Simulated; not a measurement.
# Ga2SbP (ordered alloy on zincblende lattice): optics inputs, tried as typed

Aim: run 1 optics input for Ga2SbP (ordered alloy on zincblende lattice) as typed, and read from each log whether it ends well.

Program: an electronic-structure code. Level of theory: plane waves, PAW; settings as the input shows. These are calculated values, not measurements.

1 further run of the same task is left out (it didn't finish).

## 1. Starting point

Symmetry: P-4m2, No. 115, tetragonal system. The conventional cell has a = 4.093 Å, b = 4.093 Å, c = 5.803 Å, α = 90.00°, β = 90.00°, γ = 90.00°. P (site symmetry -4m2) has 4 Ga at 2.42 Å as nearest neighbours. Ga (site symmetry 2mm) is surrounded by 2 P at 2.42 Å and 2 Sb at 2.60 Å. Around Sb (site symmetry -4m2) lie 4 Ga at 2.60 Å.

Coordinates:

```
CELL_PARAMETERS angstrom
4.09262 0.00000 0.00000
0.00000 4.09262 0.00000
0.00000 0.00000 5.80349
ATOMIC_POSITIONS crystal
P 0.00000 0.00000 0.00000
Ga 0.00000 0.50000 0.77597
Sb 0.50000 0.50000 0.50000
Ga 0.50000 0.00000 0.22403
```

The cell was relaxed beforehand with r2SCAN; those runs aren't shown. No run includes spin-orbit coupling, which matters for Sb.

For scale, an earlier run with the standard settings (PBE, 6×6×4, gaussian width 0.1 eV, scissors 0 eV) gave tallest peak of ε₂: 33.0 at 3.75 eV.

## 2. Input 1

Contents of input.yaml:

```yaml
crystal:
  lattice:
    - [4.0926218737, 0.0, 0.0]
    - [0.0, 4.0926218737, 0.0]
    - [0.0, 0.0, 5.8034925878]
  atoms:
    - { symbol: P, position: [0.0, 0.0, 0.0] }
    - { symbol: Ga, position: [0.0, 0.5, 0.7759653733] }
    - { symbol: Sb, position: [0.5, 0.5, 0.5] }
    - { symbol: Ga, position: [0.5, 0.0, 0.2240346267] }
kpoints:
  mp_grid: { grid: [4, 4, 2] }
hamiltonian:
  xc: pbesol
scf:
  occupations: { method: fermi_dirac, width: 0.02 }
output:
  optics:
    e_range: [0, 15]
    de: 0.1
    sigma: -0.1
    scissors: 0
    scheme: gaussian
    drude_damping: 0.02
    bands: auto
```

Command:

```bash
dft run input.yaml --threads 4 --pin off --max-ram 3686MiB --backend cpu --events-out ev --progress --plain --runs-dir out
```

Log:

```text
Error: invalid value for `output.optics.sigma`: must be finite and > 0; got -0.1 eV
```

Run time: 0.12 s. Hardware: 4 threads of Arm Neoverse V1, shared host; peak memory 0.095 GiB.

What is wrong: The program refused the input. The broadening is negative. To mend it, type a small positive width, such as 0.1 eV.

## 3. How the runs ended

| input | settings | ended | fault | time |
| --- | --- | --- | --- | --- |
| 1 | PBEsol, 4×4×2, gaussian width -0.1 eV, scissors 0 eV | refused | the broadening is negative | 0.12 s |

In words: 1 refused. No run passed without a fault or warning, so no result is quoted.
